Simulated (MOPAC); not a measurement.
**PM6-D3H4 run of AlIF2 (SMILES [F][Al]([F])[I])**

Aim: the vertical ionisation energy of AlIF2 at PM6-D3H4, from 2 runs. 

The results are computed with MOPAC 23.2.5.

1 further run of the same task is left out (set aside as unsound or not needed).

### 1 The structure to begin with

AlIF2 has 4 atoms, charge 0, and is taken as a singlet. SMILES: `[F][Al]([F])[I]`. The shape was relaxed beforehand at PM6-D3H4.

Bond lengths: F1–Al2 1.626 Å, Al2–F3 1.626 Å, Al2–I4 2.471 Å. Angles: F1–Al2–F3 115.4°, F1–Al2–I4 122.3°, F3–Al2–I4 122.3°.

### 2 Vibrational wavenumbers at PM6-D3H4

mol.mop

```
FORCE THERMO PM6-D3H4 AUX(PRECISION=6) T=10M THREADS=1
AlF2I
[F][Al]([F])[I]
F 1.151394 1 0.581121 1 1.164929 1
Al 0.149064 1 -0.111841 1 0.088255 1
F 0.334667 1 -1.715631 1 -0.105380 1
I -1.539623 1 1.182983 1 -1.167186 1
```

The run is started by

```
$ mopac mol.mop
```

mol.out:

```text
MOPAC v23.2.5
PM6-D3H4 CALCULATION RESULTS
[...]
           Empirical Formula: F2 Al I  =     4 atoms
      MOLECULAR POINT GROUP   :   C2v
[...]
 DIPOLE           X         Y         Z       TOTAL
 POINT-CHG.     0.411    -0.650     0.000     0.769
 HYBRID         0.180    -0.284     0.000     0.336
 SUM            0.591    -0.934     0.000     1.105
          GRADIENT NORM =   0.00599
[...]
          ZERO POINT ENERGY       4.179 KCAL/MOL
[...]
 FREQUENCY           139.73         Al2 -- I 4         +46.1% (257.5%)      0.0%
[...]
 FREQUENCY           195.37         Al2 -- F 3         +42.5% ( 53.2%)      0.0%
[...]
 FREQUENCY           240.21         F 1 -- Al2         +36.7% ( 85.1%)      0.0%
[...]
 FREQUENCY           390.05         Al2 -- I 4         +45.3% (123.9%)    100.0%
[...]
 FREQUENCY           921.09         Al2 -- F 3         +44.2% ( 74.8%)     76.6%
[...]
 FREQUENCY          1036.62         Al2 -- F 3         +41.8% ( 79.4%)     89.8%
[...]
   TEMP. (K)   PARTITION FUNCTION   H.O.F.    ENTHALPY  HEAT CAPACITY ENTROPY
                                   KCAL/MOL   CAL/MOLE    CAL/K/MOL  CAL/K/MOL
 298.00  VIB.     0.5842D+01                  1335.8857     7.8390     7.9903
         ROT.     0.1383D+06                   888.2803     2.9808    26.5033
         INT.     0.8077D+06                  2224.1660    10.8198    34.4936
         TRA.     0.2570D+28                  1480.4672     4.9680    41.6584
         TOT.                     -210.756    3704.6332    15.7878    76.1520
 200.00  VIB.     0.2710D+01                   637.4197     6.3278     5.1681
         ROT.     0.7603D+05                   596.1613     2.9808    25.3147
[...]
           FORCE CONSTANT IN CARTESIAN COORDINATES (Millidynes/A)
    ATOM   CHEMICAL       X               Y               Z
   NUMBER   SYMBOL  FORCE CONSTANT  FORCE CONSTANT  FORCE CONSTANT
      1       F        6.457311        0.245445        0.090177
      2      Al        7.734284        6.564216        0.653663
      3       F        1.383897        5.318859        0.090177
      4       I        0.801906        1.871843        0.044455
[...]
 * JOB ENDED NORMALLY *
[...]
```

Wall time 0.14 s (1 thread of AMD EPYC 7R43 (Zen 3), shared host).

### 3 The doublet cation: a single-point energy at PM6-D3H4

run.mop

```
PM6-D3H4 CHARGE=1 UHF 1SCF DISP AUX(PRECISION=6) T=10M THREADS=1
job AlF2I

F      1.151394 +1     0.581121 +1     1.164929 +1
Al     0.149064 +1    -0.111841 +1     0.088255 +1
F      0.334667 +1    -1.715631 +1    -0.105380 +1
I     -1.539623 +1     1.182983 +1    -1.167186 +1
```

The run is started by

```
$ mopac run.mop
```

run.out:

```text
MOPAC v23.2.5
PM6-D3H4 CALCULATION RESULTS
[...]
           Empirical Formula: F2 Al I  =     4 atoms
      MOLECULAR POINT GROUP   :   C2v
[...]
     SCF FIELD WAS ACHIEVED
[...]
                              SUM =         21.55183 KCAL/MOL = FINAL HEAT OF FORMATION
          TOTAL ENERGY            =      -1237.75658 EV
          ELECTRONIC ENERGY       =      -2204.76264 EV
          CORE-CORE REPULSION     =        967.00606 EV
          COSMO AREA              =        118.61 SQUARE ANGSTROMS
          COSMO VOLUME            =        107.90 CUBIC ANGSTROMS
          IONIZATION POTENTIAL    =         16.997936 EV
          ALPHA SOMO LUMO (EV)    =        -17.883 -5.297
          BETA  SOMO LUMO (EV)    =        -16.998 -9.675
          NO. OF ALPHA ELECTRONS  =         12
          NO. OF BETA  ELECTRONS  =         11
          MOLECULAR WEIGHT        =        191.8828         POINT GROUP:  C2v
[...]
                             CARTESIAN COORDINATES
   1    F        1.151394000     0.581121000     1.164929000
   2   Al        0.149064000    -0.111841000     0.088255000
   3    F        0.334667000    -1.715631000    -0.105380000
   4    I       -1.539623000     1.182983000    -1.167186000
           Empirical Formula: F2 Al I  =     4 atoms
      MOLECULAR POINT GROUP   :   C2v
[...]
              NET ATOMIC CHARGES AND DIPOLE CONTRIBUTIONS
  ATOM NO.   TYPE          CHARGE      No. of ELECS.   s-Pop       p-Pop       d-Pop
    1          F          -0.342944        7.3429     1.96468     5.37826
    2         Al           1.138362        1.8616     0.73927     1.05482     0.06755
    3          F          -0.342945        7.3429     1.96468     5.37826
    4          I           0.547527        6.4525     1.97579     4.47316     0.00352
 DIPOLE           X         Y         Z       TOTAL
 POINT-CHG.    -1.598     1.226    -1.188     2.338
 HYBRID        -0.543     0.417    -0.404     0.795
 SUM           -2.142     1.642    -1.592     3.133
[...]
                    (S**2)  =    0.754912
[...]
 * JOB ENDED NORMALLY *
[...]
```

Wall time 0.06 s (1 thread of AMD EPYC 7R43 (Zen 3), shared host).

### 4 Results

At PM6-D3H4:

| quantity | value |
| --- | --- |
| run 2, PM6-D3H4: heat of formation | -210.8 kcal/mol |
| run 2, PM6-D3H4: lowest harmonic wavenumber | 140 cm⁻¹ |
| run 2, PM6-D3H4: highest harmonic wavenumber | 1037 cm⁻¹ |
| run 2, PM6-D3H4: zero-point energy | 17.5 kJ/mol |
| doublet cation: total energy | -45.48672 Eh |
| doublet cation: HOMO energy (over α and β) | -17.00 eV |
| doublet cation: LUMO energy (over α and β) | -9.68 eV |
| doublet cation: dispersion energy | -0.64 kJ/mol |
| doublet cation: heat of formation | 21.6 kcal/mol |
| doublet cation: ⟨S²⟩ | 0.755 |
| vertical ionisation energy (to the doublet cation) | 10.074 eV |

The vertical ionisation energy comes to 10.07 eV (972 kJ/mol). All 6 modes (run 2, PM6-D3H4) are real, so the shape is a minimum at this level.
